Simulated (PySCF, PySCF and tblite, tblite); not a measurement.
# C₂H₈F₄O₄Si₃: conformers and averaged spectra, part 3 of 4

PySCF and tblite. Atoms count from 0.

## 4. Shieldings, conformer 1: PBE0/6-31G*

Job settings and geometry (Å):

```
{"job": {"xc": "PBE0", "basis": "6-31G*", "kind": "nmr", "pop": true}, "charge": 0, "multiplicity": 1}
C     -3.025179    -0.563591    -0.851053
Si    -1.309938    -0.561430    -0.056527
C     -1.279366    -0.554533     1.841219
O     -0.496843    -1.789029    -0.727085
O     -0.620230     0.882344    -0.541267
Si     0.566263     1.909401    -0.572762
F      0.752710     2.515681    -2.022349
F      0.298637     3.131076     0.402247
O      2.005105     1.302190    -0.171063
Si     2.748532     0.123248     0.573616
O      4.308196     0.421204     0.500799
F      2.223099    -0.081913     2.062747
F      2.367256    -1.290089    -0.074284
H     -2.954260    -0.475970    -1.930602
H     -3.630137     0.261744    -0.490621
H     -3.551613    -1.484673    -0.627949
H     -0.261703    -0.511716     2.219687
H     -1.809007     0.302705     2.245281
H     -1.742527    -1.447767     2.248925
H      0.441125    -1.929329    -0.605438
H      4.960960    -0.142609     0.907192
```

Standard output:

```text
coarse grid: 20696 points
cycle   1  E = -1648.7678687138  dE =  1.987e+00  |g| = 1.576e+00  |ddm| = 4.441e+00
cycle   2  E = -1648.4668888067  dE =  3.010e-01  |g| = 2.049e+00  |ddm| = 2.401e+00
cycle   3  E = -1649.2058257681  dE = -7.389e-01  |g| = 1.260e-01  |ddm| = 1.423e+00
cycle   4  E = -1649.2087494662  dE = -2.924e-03  |g| = 5.112e-02  |ddm| = 1.287e-01
cycle   5  E = -1649.2092442638  dE = -4.948e-04  |g| = 9.605e-03  |ddm| = 3.704e-02
cycle   6  E = -1649.2092613441  dE = -1.708e-05  |g| = 2.638e-03  |ddm| = 8.367e-03
cycle   7  E = -1649.2092628312  dE = -1.487e-06  |g| = 3.371e-04  |ddm| = 2.089e-03
final grid: 192424 points
cycle   8  E = -1649.1297831494  dE = -2.567e-05  |g| = 1.048e-02  |ddm| = 1.930e-02
cycle   9  E = -1649.1297666201  dE =  1.653e-05  |g| = 1.394e-02  |ddm| = 1.736e-02
cycle  10  E = -1649.1298068863  dE = -4.027e-05  |g| = 1.094e-03  |ddm| = 9.837e-03
cycle  11  E = -1649.1298071228  dE = -2.365e-07  |g| = 9.344e-05  |ddm| = 7.901e-04
cycle  12  E = -1649.1298071236  dE = -8.122e-10  |g| = 7.129e-05  |ddm| = 1.060e-04
cycle  13  E = -1649.1298071245  dE = -8.422e-10  |g| = 1.179e-05  |ddm| = 5.301e-05
converged SCF energy = -1649.1298071245

GIAO shielding tensors (ppm)
atom      isotropic    diamagn.    paramagn.     s11        s22        s33       span
  0 C      195.347     251.922     -56.574    188.840    191.520    205.681     16.841
  1 Si     416.893     883.279    -466.386    381.956    414.435    454.289     72.333
  2 C      194.747     256.609     -61.862    188.094    191.411    204.736     16.642
  3 O      278.674     396.381    -117.708    241.586    291.268    303.167     61.580
  4 O      250.034     400.489    -150.454    211.394    239.755    298.954     87.560
  5 Si     501.931     881.983    -380.052    484.470    499.745    521.577     37.107
  6 F      346.627     467.422    -120.796    305.173    306.282    428.424    123.250
  7 F      343.371     468.378    -125.007    302.331    305.385    422.396    120.065
  8 O      272.926     395.390    -122.464    238.379    246.927    333.472     95.093
  9 Si     494.837     881.640    -386.803    464.517    492.954    527.040     62.522
 10 O      303.953     385.209     -81.256    277.479    286.073    348.307     70.828
 11 F      340.847     471.589    -130.742    301.379    304.484    416.679    115.300
 12 F      345.379     473.318    -127.939    305.703    308.095    422.339    116.636
 13 H       32.087      30.546       1.541     27.414     30.168     38.678     11.265
 14 H       32.497      30.315       2.183     28.031     30.627     38.835     10.804
 15 H       32.446      29.481       2.966     27.905     29.824     39.610     11.705
 16 H       32.131      35.326      -3.194     26.289     31.017     39.086     12.797
 17 H       32.336      32.584      -0.249     28.713     29.931     38.364      9.651
 18 H       32.433      31.346       1.087     28.196     29.333     39.769     11.572
 19 H       29.457      33.190      -3.732     19.261     25.840     43.271     24.010
 20 H       30.024      25.434       4.590     21.563     23.864     44.644     23.081
```

It took 60 s on 1 thread of Arm Neoverse V2, shared host; peak memory 1.2 GiB.

This run: HOMO -8.26 eV, LUMO 0.45 eV; dipole 3.42 D.

Orbitals, density, ELF and potential are computed afterwards from the orbital file.

Frontier orbitals at PBE0/6-31G*, with the share of their density that lies nearest to each atom:

```csv
orbital,energy (eV),lies on
HOMO,-8.26,C2 25 %; C0 18 %; O3 15 %
LUMO,0.45,"H20 19 %; O8, O10 about 12 % each; F11, F12 about 10 % each"
```

ELF in a plane through or near 6 of the atoms.

Ten even steps from '0' (0.00) to '9' (0.95):
```
0000000000000000000000000000
0000000000000000000000000000
0000000000000000000000000000
0000000000000000000000000000
0000000000000000000000000000
0000000000000000120000000000
0000000000000000100000000000
0000551011000002320014000000
0004995401100013113289500000
0001685777100011829699400000
0001597602640263129155100000
0000476148871688426585100000
0000020068871688501342000000
0000000045211146400110000000
0000000000278710000000000000
0000000000683840000000000000
0000000000368720000000000000
0000000000012100000000000000
0000000000000000000000000000
0000000000000000000000000000
```
The map spans 15.0 Å across and 11.9 Å up, centred on the molecule. Atoms in the plane (x, y in Å): C0 (3.2, -0.4), Si1 (1.4, 0.2), F6 (-0.9, -3.3), Si9 (-2.8, 0.3), O10 (-4.3, 0.0), H20 (-4.9, 0.8).

On the surface of density 0.002 e/bohr³ the electrostatic potential runs from -1.29 V near O3 to 2.96 V near H20.

## 5. Shieldings, conformer 2: PBE0/6-31G*

Job settings and geometry (Å):

```
{"job": {"xc": "PBE0", "basis": "6-31G*", "kind": "nmr", "pop": false}, "charge": 0, "multiplicity": 1}
C      0.148807    -0.632642     1.841470
Si    -0.586664    -1.250117     0.203135
C     -0.700020    -3.123666    -0.013595
O     -2.061271    -0.661869    -0.105163
O      0.474181    -0.755812    -0.992684
Si     1.170742     0.417308    -1.770553
F      2.699670     0.532303    -1.342348
F      1.148166     0.187379    -3.333323
O      0.523327     1.871906    -1.528783
Si    -0.045610     2.790196    -0.358225
O      0.803265     2.854629     0.991938
F     -0.286743     4.213859    -1.010188
F     -1.476955     2.266722     0.095461
H     -0.417011    -0.999493     2.692081
H      0.138009     0.453684     1.886779
H      1.177531    -0.954811     1.968546
H      0.276175    -3.592467     0.052158
H     -1.333217    -3.560724     0.750090
H     -1.124736    -3.376607    -0.979834
H     -2.269794     0.270408    -0.062650
H      1.733228     3.066757     1.015214
```

Standard output:

```text
coarse grid: 20696 points
cycle   1  E = -1648.7706580847  dE =  1.986e+00  |g| = 1.573e+00  |ddm| = 4.450e+00
cycle   2  E = -1648.4728823921  dE =  2.978e-01  |g| = 2.044e+00  |ddm| = 2.408e+00
cycle   3  E = -1649.2067737990  dE = -7.339e-01  |g| = 1.262e-01  |ddm| = 1.427e+00
cycle   4  E = -1649.2096962635  dE = -2.922e-03  |g| = 5.176e-02  |ddm| = 1.294e-01
cycle   5  E = -1649.2102108910  dE = -5.146e-04  |g| = 1.035e-02  |ddm| = 3.793e-02
cycle   6  E = -1649.2102308051  dE = -1.991e-05  |g| = 2.924e-03  |ddm| = 8.856e-03
cycle   7  E = -1649.2102325686  dE = -1.764e-06  |g| = 6.521e-04  |ddm| = 2.271e-03
final grid: 192424 points
cycle   8  E = -1649.1305950719  dE = -2.571e-05  |g| = 1.052e-02  |ddm| = 2.042e-02
cycle   9  E = -1649.1305780184  dE =  1.705e-05  |g| = 1.406e-02  |ddm| = 1.739e-02
cycle  10  E = -1649.1306188467  dE = -4.083e-05  |g| = 1.074e-03  |ddm| = 9.936e-03
cycle  11  E = -1649.1306190745  dE = -2.278e-07  |g| = 9.394e-05  |ddm| = 7.820e-04
cycle  12  E = -1649.1306190755  dE = -9.395e-10  |g| = 6.789e-05  |ddm| = 1.076e-04
cycle  13  E = -1649.1306190762  dE = -7.767e-10  |g| = 1.183e-05  |ddm| = 5.078e-05
converged SCF energy = -1649.1306190762

GIAO shielding tensors (ppm)
atom      isotropic    diamagn.    paramagn.     s11        s22        s33       span
  0 C      194.653     257.986     -63.333    188.247    191.783    203.929     15.681
  1 Si     416.882     883.288    -466.406    381.020    415.796    453.829     72.809
  2 C      195.616     251.990     -56.373    188.722    192.278    205.849     17.127
  3 O      276.261     395.520    -119.259    240.425    287.494    300.864     60.439
  4 O      247.808     400.691    -152.883    210.117    238.384    294.923     84.806
  5 Si     500.055     882.540    -382.485    481.088    498.218    520.859     39.770
  6 F      342.041     470.275    -128.234    301.005    304.735    420.384    119.379
  7 F      348.090     466.572    -118.482    305.991    307.338    430.941    124.950
  8 O      263.779     395.471    -131.692    230.508    239.404    321.426     90.919
  9 Si     494.128     880.743    -386.615    481.594    494.464    506.326     24.733
 10 O      298.901     391.866     -92.966    272.819    285.909    337.974     65.155
 11 F      341.207     464.575    -123.368    293.995    303.997    425.629    131.634
 12 F      355.377     471.637    -116.260    316.800    321.823    427.509    110.709
 13 H       32.409      32.068       0.340     28.033     29.364     39.828     11.795
 14 H       32.022      36.595      -4.573     26.249     30.499     39.317     13.069
 15 H       32.392      34.000      -1.608     28.957     29.959     38.261      9.304
 16 H       32.485      30.661       1.824     27.931     30.677     38.846     10.914
 17 H       32.474      29.602       2.872     27.872     29.870     39.680     11.808
 18 H       32.055      30.045       2.010     27.402     30.053     38.709     11.307
 19 H       29.454      32.661      -3.207     19.714     26.391     42.258     22.543
 20 H       30.073      28.693       1.380     22.856     23.913     43.451     20.595
```

Run time: 43 s. Hardware: 1 thread of Arm Neoverse V2, shared host; peak memory 1.1 GiB.

In short: HOMO -8.37 eV, LUMO 0.34 eV; dipole 2.98 D.

## 6. Shieldings, conformer 3: PBE0/6-31G*

Job settings and geometry (Å):

```
{"job": {"xc": "PBE0", "basis": "6-31G*", "kind": "nmr", "pop": false}, "charge": 0, "multiplicity": 1}
C     -0.957193     1.160296     1.242371
Si    -1.303290    -0.403391     0.221938
C     -2.701926    -1.509921     0.846994
O     -1.616931    -0.109209    -1.337646
O      0.072131    -1.346034     0.341537
Si     1.630918    -1.460066     0.180702
F      2.372900    -1.260908     1.568691
F      2.041572    -2.889687    -0.355381
O      2.275301    -0.411302    -0.861782
Si     2.163063     1.045291    -1.469184
O      2.074386     2.173360    -0.342610
F      3.380475     1.260049    -2.461446
F      0.873297     1.135672    -2.412085
H     -0.836885     0.931579     2.296655
H     -1.762781     1.882636     1.153922
H     -0.039782     1.640369     0.911328
H     -2.514321    -1.856405     1.857825
H     -3.644376    -0.974181     0.846780
H     -2.818339    -2.383045     0.212838
H     -0.996566     0.305325    -1.935634
H      2.299428     3.086513    -0.506284
```

Standard output:

```text
coarse grid: 20696 points
cycle   1  E = -1648.7700849970  dE =  1.985e+00  |g| = 1.572e+00  |ddm| = 4.443e+00
cycle   2  E = -1648.4772458662  dE =  2.928e-01  |g| = 2.037e+00  |ddm| = 2.403e+00
cycle   3  E = -1649.2055981897  dE = -7.284e-01  |g| = 1.234e-01  |ddm| = 1.422e+00
cycle   4  E = -1649.2084043479  dE = -2.806e-03  |g| = 5.069e-02  |ddm| = 1.286e-01
cycle   5  E = -1649.2089023150  dE = -4.980e-04  |g| = 9.917e-03  |ddm| = 3.781e-02
cycle   6  E = -1649.2089202720  dE = -1.796e-05  |g| = 2.746e-03  |ddm| = 8.540e-03
cycle   7  E = -1649.2089218676  dE = -1.596e-06  |g| = 4.348e-04  |ddm| = 2.140e-03
final grid: 192424 points
cycle   8  E = -1649.1300430248  dE = -2.669e-05  |g| = 1.041e-02  |ddm| = 1.876e-02
cycle   9  E = -1649.1300264410  dE =  1.658e-05  |g| = 1.391e-02  |ddm| = 1.731e-02
cycle  10  E = -1649.1300662791  dE = -3.984e-05  |g| = 1.061e-03  |ddm| = 9.792e-03
cycle  11  E = -1649.1300665019  dE = -2.227e-07  |g| = 1.008e-04  |ddm| = 7.817e-04
cycle  12  E = -1649.1300665030  dE = -1.160e-09  |g| = 6.793e-05  |ddm| = 1.094e-04
cycle  13  E = -1649.1300665038  dE = -7.540e-10  |g| = 1.219e-05  |ddm| = 5.049e-05
converged SCF energy = -1649.1300665038

GIAO shielding tensors (ppm)
atom      isotropic    diamagn.    paramagn.     s11        s22        s33       span
  0 C      194.409     257.951     -63.542    187.843    190.998    204.385     16.542
  1 Si     416.666     883.294    -466.628    382.204    413.534    454.260     72.056
  2 C      195.419     251.919     -56.500    188.447    192.079    205.731     17.284
  3 O      278.250     396.050    -117.800    242.080    290.566    302.103     60.023
  4 O      248.549     400.193    -151.644    212.565    238.407    294.674     82.109
  5 Si     500.841     881.889    -381.047    482.620    498.800    521.104     38.483
  6 F      342.432     469.115    -126.683    300.874    304.745    421.676    120.803
  7 F      347.025     466.398    -119.373    305.392    306.193    429.490    124.098
  8 O      271.676     395.208    -123.533    237.357    245.977    331.693     94.336
  9 Si     494.710     880.840    -386.130    473.405    495.781    514.944     41.540
 10 O      300.461     392.550     -92.089    274.016    286.824    340.542     66.526
 11 F      343.665     464.557    -120.892    295.843    305.662    429.491    133.647
 12 F      343.879     471.686    -127.807    297.618    312.642    421.378    123.760
 13 H       32.310      33.285      -0.975     28.822     29.640     38.468      9.646
 14 H       32.440      32.430       0.009     28.391     29.249     39.679     11.288
 15 H       31.947      36.718      -4.772     25.731     30.351     39.758     14.027
 16 H       32.486      30.499       1.987     27.933     30.668     38.857     10.924
 17 H       32.451      29.634       2.817     27.902     29.895     39.555     11.653
 18 H       32.069      30.010       2.058     27.410     30.034     38.763     11.353
 19 H       29.426      32.912      -3.486     19.265     25.888     43.127     23.862
 20 H       29.989      27.233       2.756     21.790     23.489     44.688     22.898
```

Run time: 43 s. Hardware: 1 thread of Arm Neoverse V2, shared host; peak memory 1 GiB.

This run: HOMO -8.27 eV, LUMO 0.35 eV; dipole 3.92 D.

## 7. Shieldings, conformer 4: PBE0/6-31G*

Job settings and geometry (Å):

```
{"job": {"xc": "PBE0", "basis": "6-31G*", "kind": "nmr", "pop": false}, "charge": 0, "multiplicity": 1}
C     -0.741902     0.433939    -1.613092
Si    -1.286928    -0.432003    -0.022265
C     -3.124964    -0.234373     0.410802
O     -0.789838    -1.973490    -0.146759
O     -0.536251     0.263544     1.293894
Si     0.783141     0.369384     2.146494
F      0.585858     1.425392     3.306986
F      1.108055    -1.018852     2.855296
O      2.086805     0.828478     1.330254
Si     2.797219     0.675416    -0.082699
O      2.514888    -0.763146    -0.714336
F      2.327979     1.842406    -1.056870
F      4.346188     0.946661     0.134801
H     -0.691618     1.510814    -1.483795
H     -1.430530     0.229807    -2.426984
H      0.241175     0.092018    -1.921979
H     -3.362228    -0.684845     1.370567
H     -3.408737     0.811175     0.469701
H     -3.755623    -0.701303    -0.338116
H     -0.615894    -2.516888     0.618743
H      2.944284    -1.087190    -1.502920
```

Standard output:

```text
coarse grid: 20696 points
cycle   1  E = -1648.7640815167  dE =  1.976e+00  |g| = 1.576e+00  |ddm| = 4.444e+00
cycle   2  E = -1648.4772828136  dE =  2.868e-01  |g| = 2.035e+00  |ddm| = 2.389e+00
cycle   3  E = -1649.2021747907  dE = -7.249e-01  |g| = 1.130e-01  |ddm| = 1.398e+00
cycle   4  E = -1649.2044776935  dE = -2.303e-03  |g| = 4.974e-02  |ddm| = 1.205e-01
cycle   5  E = -1649.2049704767  dE = -4.928e-04  |g| = 9.585e-03  |ddm| = 3.777e-02
cycle   6  E = -1649.2049869078  dE = -1.643e-05  |g| = 2.767e-03  |ddm| = 8.294e-03
cycle   7  E = -1649.2049885356  dE = -1.628e-06  |g| = 4.088e-04  |ddm| = 2.160e-03
final grid: 192424 points
cycle   8  E = -1649.1262133989  dE = -2.721e-05  |g| = 1.070e-02  |ddm| = 2.011e-02
cycle   9  E = -1649.1261968465  dE =  1.655e-05  |g| = 1.413e-02  |ddm| = 1.769e-02
cycle  10  E = -1649.1262381756  dE = -4.133e-05  |g| = 1.077e-03  |ddm| = 9.870e-03
cycle  11  E = -1649.1262384037  dE = -2.281e-07  |g| = 1.048e-04  |ddm| = 7.829e-04
cycle  12  E = -1649.1262384048  dE = -1.126e-09  |g| = 7.607e-05  |ddm| = 1.198e-04
cycle  13  E = -1649.1262384058  dE = -9.618e-10  |g| = 1.327e-05  |ddm| = 5.760e-05
converged SCF energy = -1649.1262384058

GIAO shielding tensors (ppm)
atom      isotropic    diamagn.    paramagn.     s11        s22        s33       span
  0 C      194.615     257.503     -62.888    189.434    190.492    203.919     14.485
  1 Si     414.318     883.248    -468.930    381.314    406.415    455.224     73.910
  2 C      193.616     252.009     -58.393    186.123    189.538    205.188     19.065
  3 O      282.451     393.937    -111.486    248.056    296.141    303.156     55.101
  4 O      250.176     399.876    -149.700    206.818    243.910    299.801     92.983
  5 Si     499.712     881.832    -382.120    485.022    497.523    516.591     31.569
  6 F      348.940     466.626    -117.686    307.055    308.510    431.254    124.199
  7 F      341.854     468.952    -127.098    300.723    304.114    420.726    120.002
  8 O      272.456     394.656    -122.200    239.457    247.198    330.714     91.257
  9 Si     494.376     880.513    -386.137    480.310    494.738    508.081     27.771
 10 O      300.192     394.407     -94.214    274.974    286.296    339.307     64.334
 11 F      337.722     470.635    -132.913    295.641    304.951    412.575    116.933
 12 F      342.521     464.269    -121.748    296.699    302.725    428.139    131.440
 13 H       32.261      34.471      -2.210     28.875     30.540     37.368      8.494
 14 H       32.252      31.947       0.305     27.469     29.734     39.551     12.081
 15 H       31.946      36.117      -4.172     26.852     30.406     38.579     11.727
 16 H       32.265      29.976       2.289     27.626     30.492     38.678     11.052
 17 H       32.285      30.875       1.410     27.977     30.599     38.279     10.302
 18 H       32.511      29.631       2.879     28.034     29.869     39.629     11.595
 19 H       30.331      31.140      -0.808     23.063     26.034     41.898     18.835
 20 H       29.997      28.694       1.303     21.912     23.673     44.408     22.496
```

It took 44 s on 1 thread of Arm Neoverse V2, shared host; peak memory 1.2 GiB.

In short: HOMO -8.28 eV, LUMO 0.59 eV; dipole 3.45 D.

(Continued in part 4 of 4.)
